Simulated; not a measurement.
# Be2CdTe3: from a guess to a relaxed structure, part 2 of 4

The task: take a trial cell of Be2CdTe3 to zero force and stress.

DFT PBE, scalar-relativistic, plane waves, PAW. The steps go on from the part before.

## (3) Coarse relaxation

File input.yaml:

```yaml
crystal:
  lattice:
    - [2.19926639, -7.38666652, 0.0]
    - [2.19926639, 7.38666652, 0.0]
    - [0.0, 0.0, 4.55152553]
  atoms:
    - { symbol: Be, position: [0.125, 0.875, 0.5] }
    - { symbol: Be, position: [0.875, 0.125, 0.5] }
    - { symbol: Cd, position: [0.0, 0.0, 0.0] }
    - { symbol: Te, position: [0.5, 0.5, 0.5] }
    - { symbol: Te, position: [0.315, 0.685, 0.0] }
    - { symbol: Te, position: [0.685, 0.315, 0.0] }
basis:
  ecutwfc: 420
kpoints:
  mp_grid: { grid: [4, 4, 4] }
hamiltonian:
  xc: pbe
scf:
  occupations: { method: gaussian, width: 0.1 }
  lower_state_search: "off"
output:
  forces: true
  stress: true
  eigenvalues: true
relax:
  adjacent_minimum: "off"
  f_tol: 0.04
  max_steps: 70
  cell: { stress_tol: 0.4 }
```

Command:

```console
dft run input.yaml --threads 1 --pin off --max-ram 2560MiB --backend cpu --events-out ev --progress --plain --runs-dir out
```

The program printed:

```text
Warning: RAYON_NUM_THREADS=1 ignored (pool sized by the plan → 1); use --threads N
Engine: dft, aarch64-unknown-linux-gnu
Pseudopotentials: kind: paw
Pseudopotential: Be, paw, valence charge 2, recommended cutoff 420 eV (normal), Be.paw
Pseudopotential: Cd, paw, valence charge 20, recommended cutoff 420 eV (normal), Cd.paw
Pseudopotential: Te, paw, valence charge 16, recommended cutoff 420 eV (normal), Te.paw
Functional definition: PBE
  parameter kappa = 0.804
  parameter beta = 0.06672455060314922
  exchange = pbe_x(kappa = kappa, mu = beta*pi^2/3)
  correlation = pbe_c(beta = beta)
Crystal: 6 atoms, lattice volume = 147.881 Å³
Basis set: ecut = 420 eV, 2889 PW (Γ), exchange–correlation on 108×108×64 points (8 copies of the dense FFT grid, shifted against one another)
Bands: 44, of which v1, the nominal top of the filled ones, is band 36 counted from 1 (35 counted from 0)
Symmetry: 8 space group operations
Space group: Cmmm (ITA 65), of the structure as read, at distance tolerance 5.3e-5 Å
k-points: 21 of 64
Non-local potential: Be, projectors of the file, l = 0: 2, l = 1: 2, l = 2: 1
Non-local potential: Cd, projectors of the file, l = 0: 3, l = 1: 2, l = 2: 2, l = 3: 1
Non-local potential: Te, projectors of the file, l = 0: 2, l = 1: 2, l = 2: 2, l = 3: 2
PAW form: soft (Blöchl's): semilocal exchange-correlation on the pseudo side does not see the compensation charge
PAW one-centre angular grid: Be, 110 points (default); XC on 64 Gauss nodes
PAW one-centre angular grid: Cd, 590 points (default); XC on 64 Gauss nodes
PAW one-centre angular grid: Te, 590 points (default); XC on 64 Gauss nodes
Initial density: superposition of atomic densities (neutral atoms: chi_scale 0, normalization atom), corrected by the library's trained network
Initial wavefunctions: pseudopotential atomic-orbital guess
Functional: x = pbe(κ = 0.804, μ = 0.2195149727645171), c = pbe(β = 0.06672455060314922)
SCF iter   1: F=—  HF=-29375.406604 eV  |F-HF|=—  |Δ(HF+E_count)|=         —  Δρ=2.60e-3  dr2=1.57e-2  ethr=1.77e-3  ⟨swp⟩=8.9  Hψ=3938  notcnv=0
preconditioner: auto → Kerker (q_TF=auto, 2.420 Å⁻¹)  [metal: Δε(μ)=0.054 eV  Ē_g=8.508 eV  σ=0.100 eV  W_gap=0.30  n_scr=38 (ndim 8)  ℏωp=17.8 eV  f_vac=0.000  D(μ)=5.06/eV (n_scr^D=38)]
SCF iter   2: F=—  HF=-29375.405267 eV  |F-HF|=—  |Δ(HF+E_count)|=   1.34e-3  Δρ=1.52e-3  dr2=4.82e-3  ethr=2.19e-5  ⟨swp⟩=2.0  Hψ=1434  notcnv=0
SCF iter   3: F=—  HF=-29375.404677 eV  |F-HF|=—  |Δ(HF+E_count)|=   5.90e-4  Δρ=4.48e-4  dr2=6.37e-4  ethr=6.69e-6  ⟨swp⟩=2.0  Hψ=1025  notcnv=0
SCF iter   4: F=—  HF=-29375.404563 eV  |F-HF|=—  |Δ(HF+E_count)|=   1.14e-4  Δρ=1.47e-4  dr2=5.58e-5  ethr=8.85e-7  ⟨swp⟩=2.0  Hψ=1180  notcnv=0
SCF iter   5: F=—  HF=-29375.404549 eV  |F-HF|=—  |Δ(HF+E_count)|=   1.39e-5  Δρ=5.40e-5  dr2=6.61e-6  ethr=7.75e-8  ⟨swp⟩=2.0  Hψ=1094  notcnv=0
SCF iter   6: F=—  HF=-29375.404549 eV  |F-HF|=—  |Δ(HF+E_count)|=   1.56e-7  Δρ=2.27e-5  dr2=1.01e-6  ethr=9.18e-9  ⟨swp⟩=2.0  Hψ=1631  notcnv=0
SCF iter   7: F=—  HF=-29375.404549 eV  |F-HF|=—  |Δ(HF+E_count)|=   6.08e-8  Δρ=9.62e-6  dr2=1.55e-7  ethr=1.41e-9  ⟨swp⟩=2.0  Hψ=1616  notcnv=0
SCF iter   8: F=-29375.404549 eV  HF=-29375.404549 eV  |F-HF|=5.24e-10  |Δ(HF+E_count)|=   1.85e-8  Δρ=1.95e-6  dr2=1.14e-8  ethr=1.39e-10  ⟨swp⟩=8.9  Hψ=3765  notcnv=0
SCF 1 converged in 8 iterations: F = -29375.404549 eV  dr2 = 1.14e-8
relax step   1: F+E_penalty+E_count = -29375.40454928 eV  Δ(F+E_penalty+E_count) = +0.000e0 eV  max|allowed force component| = 4.074e-1 eV/Å  Δτ_max = 0.0000 Å  P = -1.449 GPa  Ω = 147.881 Å³  (8 SCF iters, dr2 threshold 1.00e-7 eV, accepted)
[... from here on, the SCF cycles and remarks between the steps are left out ...]
relax step   2: F+E_penalty+E_count = -29375.89870779 eV  Δ(F+E_penalty+E_count) = -4.942e-1 eV  max|allowed force component| = 2.741e-1 eV/Å  Δτ_max = 0.1954 Å  P = +0.619 GPa  Ω = 142.400 Å³  energy of the carried Pulay correction = +1.052e-3 eV  (7 SCF iters, dr2 threshold 6.00e-7 eV, accepted)
relax step   3: F+E_penalty+E_count = -29376.13244713 eV  Δ(F+E_penalty+E_count) = -2.337e-1 eV  max|allowed force component| = 2.386e-1 eV/Å  Δτ_max = 0.0733 Å  P = +1.394 GPa  Ω = 141.938 Å³  energy of the carried Pulay correction = +1.142e-3 eV  (6 SCF iters, dr2 threshold 6.00e-7 eV, accepted)
relax step   4: F+E_penalty+E_count = -29376.32175785 eV  Δ(F+E_penalty+E_count) = -1.893e-1 eV  max|allowed force component| = 3.603e-1 eV/Å  Δτ_max = 0.0494 Å  P = +0.493 GPa  Ω = 143.949 Å³  energy of the carried Pulay correction = +7.506e-4 eV  (6 SCF iters, dr2 threshold 6.00e-7 eV, accepted)
relax step   5: F+E_penalty+E_count = -29376.48707785 eV  Δ(F+E_penalty+E_count) = -1.653e-1 eV  max|allowed force component| = 7.808e-1 eV/Å  Δτ_max = 0.1428 Å  P = +0.212 GPa  Ω = 143.058 Å³  energy of the carried Pulay correction = +9.233e-4 eV  (7 SCF iters, dr2 threshold 6.00e-7 eV, accepted)
relax step   6: F+E_penalty+E_count = -29376.57877009 eV  Δ(F+E_penalty+E_count) = -9.169e-2 eV  max|allowed force component| = 6.185e-2 eV/Å  Δτ_max = 0.1122 Å  P = -0.409 GPa  Ω = 143.073 Å³  energy of the carried Pulay correction = +9.204e-4 eV  (7 SCF iters, dr2 threshold 6.00e-7 eV, accepted)
relax step   7: F+E_penalty+E_count = -29376.58536849 eV  Δ(F+E_penalty+E_count) = -6.598e-3 eV  max|allowed force component| = 3.979e-2 eV/Å  Δτ_max = 0.0241 Å  P = -0.145 GPa  Ω = 142.329 Å³  energy of the carried Pulay correction = +1.066e-3 eV  (5 SCF iters, dr2 threshold 6.00e-7 eV, accepted)
relax step   8: F+E_penalty+E_count = -29376.60453257 eV  Δ(F+E_penalty+E_count) = -1.916e-2 eV  max|allowed force component| = 4.043e-2 eV/Å  Δτ_max = 0.0000 Å  P = +0.126 GPa  Ω = 142.329 Å³  stress off target by 6.49e-1 GPa  SCF on the basis re-selected at this cell (its energy is not comparable with the rows above)  (6 SCF iters)
relax step   9: F+E_penalty+E_count = -29376.60975293 eV  Δ(F+E_penalty+E_count) = -5.220e-3 eV  max|allowed force component| = 5.846e-2 eV/Å  Δτ_max = 0.0054 Å  P = +0.147 GPa  Ω = 142.830 Å³  energy of the carried Pulay correction = -8.058e-5 eV  (5 SCF iters, dr2 threshold 6.00e-7 eV, accepted)
relax step  10: F+E_penalty+E_count = -29376.61300385 eV  Δ(F+E_penalty+E_count) = -3.251e-3 eV  max|allowed force component| = 2.953e-2 eV/Å  Δτ_max = 0.0258 Å  P = -0.195 GPa  Ω = 144.091 Å³  energy of the carried Pulay correction = -3.180e-4 eV  (6 SCF iters, dr2 threshold 2.14e-7 eV, accepted)
relax step  11: F+E_penalty+E_count = -29376.63585885 eV  Δ(F+E_penalty+E_count) = -2.285e-2 eV  max|allowed force component| = 8.377e-2 eV/Å  Δτ_max = 0.0775 Å  P = -0.180 GPa  Ω = 146.416 Å³  energy of the carried Pulay correction = -7.124e-4 eV  (7 SCF iters, dr2 threshold 4.32e-7 eV, accepted)
relax step  12: F+E_penalty+E_count = -29376.71044227 eV  Δ(F+E_penalty+E_count) = -7.458e-2 eV  max|allowed force component| = 6.126e-2 eV/Å  Δτ_max = 0.0521 Å  P = +0.240 GPa  Ω = 147.750 Å³  energy of the carried Pulay correction = -9.002e-4 eV  (6 SCF iters, dr2 threshold 6.00e-7 eV, accepted)
relax step  13: F+E_penalty+E_count = -29376.78139228 eV  Δ(F+E_penalty+E_count) = -7.095e-2 eV  max|allowed force component| = 8.835e-2 eV/Å  Δτ_max = 0.0642 Å  P = +0.543 GPa  Ω = 149.936 Å³  energy of the carried Pulay correction = -1.257e-3 eV  (7 SCF iters, dr2 threshold 6.00e-7 eV, accepted)
relax step  14: F+E_penalty+E_count = -29376.81861671 eV  Δ(F+E_penalty+E_count) = -3.722e-2 eV  max|allowed force component| = 7.295e-2 eV/Å  Δτ_max = 0.0758 Å  P = +1.114 GPa  Ω = 152.101 Å³  energy of the carried Pulay correction = -1.601e-3 eV  (8 SCF iters, dr2 threshold 6.00e-7 eV, accepted)
relax step  15: F+E_penalty+E_count = -29376.80675712 eV  Δ(F+E_penalty+E_count) = +1.186e-2 eV  max|allowed force component| = 1.435e-1 eV/Å  Δτ_max = 0.1566 Å  P = -1.463 GPa  Ω = 161.559 Å³  energy of the carried Pulay correction = -3.281e-3 eV  (8 SCF iters, dr2 threshold 6.00e-7 eV, rejected (line search))
relax step  16: F+E_penalty+E_count = -29376.85285451 eV  Δ(F+E_penalty+E_count) = -3.424e-2 eV  max|allowed force component| = 1.102e-1 eV/Å  Δτ_max = 0.0943 Å  P = -0.162 GPa  Ω = 155.940 Å³  energy of the carried Pulay correction = -2.311e-3 eV  (9 SCF iters, accepted)
relax step  17: F+E_penalty+E_count = -29376.88129535 eV  Δ(F+E_penalty+E_count) = -2.844e-2 eV  max|allowed force component| = 6.844e-2 eV/Å  Δτ_max = 0.0976 Å  P = -0.490 GPa  Ω = 158.137 Å³  energy of the carried Pulay correction = -2.692e-3 eV  (8 SCF iters, dr2 threshold 6.00e-7 eV, accepted)
relax step  18: F+E_penalty+E_count = -29376.90893299 eV  Δ(F+E_penalty+E_count) = -2.764e-2 eV  max|allowed force component| = 3.239e-2 eV/Å  Δτ_max = 0.1481 Å  P = -0.439 GPa  Ω = 159.268 Å³  energy of the carried Pulay correction = -2.862e-3 eV  (8 SCF iters, dr2 threshold 6.00e-7 eV, accepted)
relax step  19: F+E_penalty+E_count = -29376.91992579 eV  Δ(F+E_penalty+E_count) = -1.099e-2 eV  max|allowed force component| = 4.737e-2 eV/Å  Δτ_max = 0.1317 Å  P = +0.127 GPa  Ω = 158.652 Å³  energy of the carried Pulay correction = -2.716e-3 eV  (7 SCF iters, dr2 threshold 6.00e-7 eV, accepted)
relax step  20: F+E_penalty+E_count = -29376.93144688 eV  Δ(F+E_penalty+E_count) = -1.152e-2 eV  max|allowed force component| = 4.171e-2 eV/Å  Δτ_max = 0.0637 Å  P = +0.017 GPa  Ω = 158.959 Å³  energy of the carried Pulay correction = -2.762e-3 eV  (6 SCF iters, dr2 threshold 6.00e-7 eV, accepted)
relax step  21: F+E_penalty+E_count = -29376.94953145 eV  Δ(F+E_penalty+E_count) = -1.808e-2 eV  max|allowed force component| = 8.918e-2 eV/Å  Δτ_max = 0.1327 Å  P = -0.095 GPa  Ω = 159.192 Å³  energy of the carried Pulay correction = -2.781e-3 eV  (6 SCF iters, dr2 threshold 6.00e-7 eV, accepted)
relax step  22: F+E_penalty+E_count = -29377.05676047 eV  Δ(F+E_penalty+E_count) = -1.072e-1 eV  max|allowed force component| = 3.034e-1 eV/Å  Δτ_max = 0.1993 Å  P = -0.584 GPa  Ω = 159.869 Å³  energy of the carried Pulay correction = -2.906e-3 eV  (7 SCF iters, dr2 threshold 6.00e-7 eV, accepted)
relax step  23: F+E_penalty+E_count = -29377.25281855 eV  Δ(F+E_penalty+E_count) = -1.961e-1 eV  max|allowed force component| = 2.381e-1 eV/Å  Δτ_max = 0.1950 Å  P = -0.741 GPa  Ω = 159.807 Å³  energy of the carried Pulay correction = -2.901e-3 eV  (8 SCF iters, dr2 threshold 6.00e-7 eV, accepted)
relax step  24: F+E_penalty+E_count = -29377.53950895 eV  Δ(F+E_penalty+E_count) = -2.867e-1 eV  max|allowed force component| = 2.713e-1 eV/Å  Δτ_max = 0.1954 Å  P = +1.393 GPa  Ω = 158.718 Å³  energy of the carried Pulay correction = -2.731e-3 eV  (7 SCF iters, dr2 threshold 6.00e-7 eV, accepted)
relax step  25: F+E_penalty+E_count = -29377.74519209 eV  Δ(F+E_penalty+E_count) = -2.057e-1 eV  max|allowed force component| = 6.148e-1 eV/Å  Δτ_max = 0.1986 Å  P = +2.739 GPa  Ω = 159.944 Å³  energy of the carried Pulay correction = -2.991e-3 eV  (7 SCF iters, dr2 threshold 6.00e-7 eV, accepted)
relax step  26: F+E_penalty+E_count = -29377.78158118 eV  Δ(F+E_penalty+E_count) = -3.639e-2 eV  max|allowed force component| = 1.141e0 eV/Å  Δτ_max = 0.1781 Å  P = -1.243 GPa  Ω = 163.890 Å³  energy of the carried Pulay correction = -3.773e-3 eV  (8 SCF iters, dr2 threshold 6.00e-7 eV, accepted)
relax step  27: F+E_penalty+E_count = -29377.92855239 eV  Δ(F+E_penalty+E_count) = -1.470e-1 eV  max|allowed force component| = 1.303e-1 eV/Å  Δτ_max = 0.1022 Å  P = -0.736 GPa  Ω = 165.198 Å³  energy of the carried Pulay correction = -4.072e-3 eV  (7 SCF iters, dr2 threshold 6.00e-7 eV, accepted)
relax step  28: F+E_penalty+E_count = -29377.99274630 eV  Δ(F+E_penalty+E_count) = -6.419e-2 eV  max|allowed force component| = 3.688e-2 eV/Å  Δτ_max = 0.0496 Å  P = +0.077 GPa  Ω = 162.760 Å³  energy of the carried Pulay correction = -3.597e-3 eV  (7 SCF iters, dr2 threshold 6.00e-7 eV, accepted)
relax step  29: F+E_penalty+E_count = -29377.93584654 eV  Δ(F+E_penalty+E_count) = +5.690e-2 eV  max|allowed force component| = 1.659e-1 eV/Å  Δτ_max = 0.0817 Å  P = +0.736 GPa  Ω = 164.727 Å³  energy of the carried Pulay correction = -3.874e-3 eV  (7 SCF iters, dr2 threshold 6.00e-7 eV, rejected (line search))
relax step  30: F+E_penalty+E_count = -29378.00134729 eV  Δ(F+E_penalty+E_count) = -8.601e-3 eV  max|allowed force component| = 2.662e-2 eV/Å  Δτ_max = 0.0039 Å  P = -0.031 GPa  Ω = 163.436 Å³  energy of the carried Pulay correction = -3.709e-3 eV  (8 SCF iters, accepted)
relax step  31: F+E_penalty+E_count = -29378.07029100 eV  Δ(F+E_penalty+E_count) = -6.894e-2 eV  max|allowed force component| = 2.713e-2 eV/Å  Δτ_max = 0.0000 Å  P = +0.781 GPa  Ω = 163.436 Å³  stress off target by 1.40e0 GPa  SCF on the basis re-selected at this cell (its energy is not comparable with the rows above)  (6 SCF iters)
relax step  32: F+E_penalty+E_count = -29378.10145409 eV  Δ(F+E_penalty+E_count) = -3.116e-2 eV  max|allowed force component| = 1.753e-2 eV/Å  Δτ_max = 0.0148 Å  P = +0.561 GPa  Ω = 167.117 Å³  energy of the carried Pulay correction = -6.322e-4 eV  (5 SCF iters, dr2 threshold 6.00e-7 eV, accepted)
relax step  33: F+E_penalty+E_count = -29378.12546024 eV  Δ(F+E_penalty+E_count) = -2.401e-2 eV  max|allowed force component| = 2.243e-2 eV/Å  Δτ_max = 0.0234 Å  P = +0.115 GPa  Ω = 172.906 Å³  energy of the carried Pulay correction = -1.594e-3 eV  (6 SCF iters, dr2 threshold 6.00e-7 eV, accepted)
relax step  34: F+E_penalty+E_count = -29378.12126149 eV  Δ(F+E_penalty+E_count) = +4.199e-3 eV  max|allowed force component| = 4.242e-1 eV/Å  Δτ_max = 0.0558 Å  P = +0.895 GPa  Ω = 178.004 Å³  energy of the carried Pulay correction = -2.374e-3 eV  (7 SCF iters, dr2 threshold 6.00e-7 eV, rejected (line search))
relax step  35: F+E_penalty+E_count = -29378.13484671 eV  Δ(F+E_penalty+E_count) = -9.386e-3 eV  max|allowed force component| = 1.249e-2 eV/Å  Δτ_max = 0.0128 Å  P = +0.078 GPa  Ω = 175.983 Å³  energy of the carried Pulay correction = -2.079e-3 eV  (8 SCF iters, accepted)
relax step  36: F+E_penalty+E_count = -29378.14049523 eV  Δ(F+E_penalty+E_count) = -5.649e-3 eV  max|allowed force component| = 2.609e-2 eV/Å  Δτ_max = 0.0166 Å  P = +0.103 GPa  Ω = 178.839 Å³  energy of the carried Pulay correction = -2.517e-3 eV  (8 SCF iters, accepted)
relax step  37: F+E_penalty+E_count = -29378.14420018 eV  Δ(F+E_penalty+E_count) = -3.705e-3 eV  max|allowed force component| = 3.169e-2 eV/Å  Δτ_max = 0.0223 Å  P = +0.089 GPa  Ω = 182.608 Å³  energy of the carried Pulay correction = -3.076e-3 eV  (8 SCF iters, accepted)
relax step  38: F+E_penalty+E_count = -29378.14813393 eV  Δ(F+E_penalty+E_count) = -3.934e-3 eV  max|allowed force component| = 3.160e-2 eV/Å  Δτ_max = 0.0000 Å  P = +0.109 GPa  Ω = 182.608 Å³  stress off target by 2.11e-1 GPa  SCF on the basis re-selected at this cell (its energy is not comparable with the rows above)  (5 SCF iters)
basis re-selected at this cell: Δ(F+E_penalty+E_count) = -3.934e-3 eV, ΔP = +0.020 GPa vs the last step (what re-selecting the basis moved, of the pressure what is left beyond the Pulay correction that the steps carried, after the strain that the cell walked since its last selection, with what the two solves' SCF thresholds leave and, on support functions, any second-order correction that the steps lacked; it is no measure of the basis error at this ecutwfc). The dense FFT grid was sized anew with the basis: this SCF ran on 80×80×24 points, the steps before it on 72×72×25, so part of this shift can come from that change (see relax.cell in the input reference). This SCF's stress stands 2.11e-1 GPa from its target on what of the cell is left free (relax.cell.stress_tol is 4.00e-1 GPa) and its largest allowed force component is 3.16e-2 eV/Å (relax.f_tol is 4.00e-2 eV/Å): within both
SCF converged after 5 iterations
Free energy (F): -29378.148134 eV
Harris-Foulkes:  -29378.148134 eV  (|F-HF|=8.43e-9)
Internal energy: -29378.135238 eV  (E = F + TS)
E sigma→0 (E₀):  -29378.141686 eV
Entropy (-TS):   -0.012896 eV (-2.149 meV/atom)
Fermi energy:    6.000103 eV
--- Per-component energies (eV) ---
  E_band       = -1451.665537
  E_kinetic    = 1081.170541
  E_local      = -9975.118367  (includes V_loc(G=0)·N_el)
  E_nonlocal   = -888.694630
  E_hartree    = 5292.280986
  E_xc         = -585.039218
  E_vxc        = -570.142017  (∫ρ·V_xc dr)
  E_paw        = -18189.432819  (= ΣΔE_a)
  E_vpaw       = -1683.441605  (= ΣTr[D̂ρ^β])
  E_aug_tail   = -0.000563  (compensation charges beyond the density's cutoff)
  E_ewald      = -6113.301167
  E_smearing   = -0.012896  (= −TS)
  E_closure    = 0.000000  (closes the sum)
  Σ components = -29378.148134   (vs F -29378.148134, Δ=0.00e0)
--- Forces (eV/Å), atoms counted from 1 ---
  atom   1  Be     0.00000000     0.02773513     0.00000000
  atom   2  Be     0.00000000    -0.02773513     0.00000000
  atom   3  Cd     0.00000000    -0.00000000     0.00000000
  atom   4  Te     0.00000000     0.00000000     0.00000000
  atom   5  Te     0.00000000    -0.03160481     0.00000000
  atom   6  Te    -0.00000000     0.03160481     0.00000000
  max |Σ_I F_I| component: 0.00e0 eV/Å
--- Stress (GPa, compression-positive) ---
        0.052928       0.000000       0.000000
        0.000000       0.211158       0.000000
        0.000000       0.000000       0.061834
  P = ⅓ Tr σ = 0.1086 GPa (1.086 kbar)
--- Band table (eV; the first three rows and the last of 21) ---
  k-point 0: bands = ["-96.8600", "-57.9309", "-57.9285", "-57.9070", "-30.8220", "-30.8188", "-30.6323", "-30.5703", "-30.5374", "-30.4707", "-30.4693", "-30.4372", "-30.4366", "-30.4035", "-30.4021", "-30.3312", "-30.3257", "-30.3244", "-30.3238", "-6.0763", "-5.9424", "-4.9182", "-3.0062", "-2.8368", "-2.7230", "-2.6557", "-2.4653", "1.7695", "2.6046", "3.1267", "3.1295", "4.7900", "4.8462", "5.3017", "5.3249", "6.0145", "6.6945", "6.9821", "7.5960", "8.6518", "9.7827", "10.5213", "11.4442", "11.5351"]
[... 3 lines left out ...]
--- Relaxed structure (35 steps of the walk, 32 accepted, 3 SCFs on fresh bases) ---
  F+E_penalty+E_count = -29378.14813393 eV   max|allowed force component| = 3.160e-2 eV/Å   (the final SCF, on the basis selected at the relaxed cell)
  cell:  # Å, volume = 182.6076 Å³
    - [2.243459331067313, -11.359064726404686, 1.2205426677812992e-33]
    - [2.243459331067313, 11.359064726404686, 1.6829207648496504e-33]
    - [7.734098972316021e-33, 1.4245436067955994e-34, 3.582844527026185]
  atoms:
    - { symbol: Be, position: [0.2461927397511004, 0.7538072602488997, 0.4999999999999999] }
    - { symbol: Be, position: [0.7538072602488997, 0.2461927397511004, 0.4999999999999999] }
    - { symbol: Cd, position: [4.354422169095491e-19, -4.354422169095451e-19, -6.976200668822582e-35] }
    - { symbol: Te, position: [0.5, 0.5, 0.4999999999999999] }
    - { symbol: Te, position: [0.3174905903666509, 0.682509409633349, 1.3512261686263238e-33] }
    - { symbol: Te, position: [0.682509409633349, 0.3174905903666509, -6.654010102089767e-34] }
```

Run time: 6.1 min. Hardware: 1 thread of Arm Neoverse V2, shared host; peak memory 0.56 GiB.

Step by step:

```csv
step,energy from step 1 (eV/cell),largest force component (eV/Å),pressure (GPa),volume (Å³)
1,0.0000,0.4074,-1.45,147.88
2,-0.4942,0.2741,0.62,142.40
3,-0.7279,0.2386,1.39,141.94
4,-0.9172,0.3603,0.49,143.95
5,-1.0825,0.7808,0.21,143.06
6,-1.1742,0.0619,-0.41,143.07
7,-1.1808,0.0398,-0.14,142.33
8,-1.2000,0.0404,0.13,142.33
9,-1.2052,0.0585,0.15,142.83
10,-1.2085,0.0295,-0.20,144.09
11,-1.2313,0.0838,-0.18,146.42
12,-1.3059,0.0613,0.24,147.75
13,-1.3768,0.0883,0.54,149.94
14,-1.4141,0.0729,1.11,152.10
15,-1.4022,0.1435,-1.46,161.56
16,-1.4483,0.1102,-0.16,155.94
17,-1.4767,0.0684,-0.49,158.14
18,-1.5044,0.0324,-0.44,159.27
19,-1.5154,0.0474,0.13,158.65
20,-1.5269,0.0417,0.02,158.96
21,-1.5450,0.0892,-0.10,159.19
22,-1.6522,0.3034,-0.58,159.87
23,-1.8483,0.2381,-0.74,159.81
24,-2.1350,0.2713,1.39,158.72
25,-2.3406,0.6148,2.74,159.94
26,-2.3770,1.1413,-1.24,163.89
27,-2.5240,0.1303,-0.74,165.20
28,-2.5882,0.0369,0.08,162.76
29,-2.5313,0.1659,0.74,164.73
30,-2.5968,0.0266,-0.03,163.44
31,-2.6657,0.0271,0.78,163.44
32,-2.6969,0.0175,0.56,167.12
33,-2.7209,0.0224,0.11,172.91
34,-2.7167,0.4242,0.90,178.00
35,-2.7303,0.0125,0.08,175.98
36,-2.7359,0.0261,0.10,178.84
37,-2.7397,0.0317,0.09,182.61
38,-2.7436,0.0316,0.11,182.61
```

Step 1 is the start. Steps 8, 31, 38 each repeat the geometry before them on a plane-wave basis chosen anew, so the energy can jump there without any move. Steps 15, 29, 34 were tried and not accepted.

Lengths and angles in the start's conventional setting:

|  | before | after | change |
| --- | --- | --- | --- |
| a (Å) | 4.399 | 4.487 | +2.0 % |
| b (Å) | 14.773 | 22.718 | +53.8 % |
| c (Å) | 4.552 | 3.583 | -21.3 % |
| volume (Å³/atom) | 24.65 | 30.43 | +23.5 % |
| shortest distance (Å) | 2.872 | 2.250 | -21.6 % |
| space group (0.01 Å) | Cmmm | Cmmm | same |

The end holds layers, chains or molecules that no bond joins, and this functional has no dispersion term, so the space between them comes out too large.

Forces and stress were held to the start's 8 operations: a distortion of lower symmetry was not tested.

(Continued in part 3 of 4.)
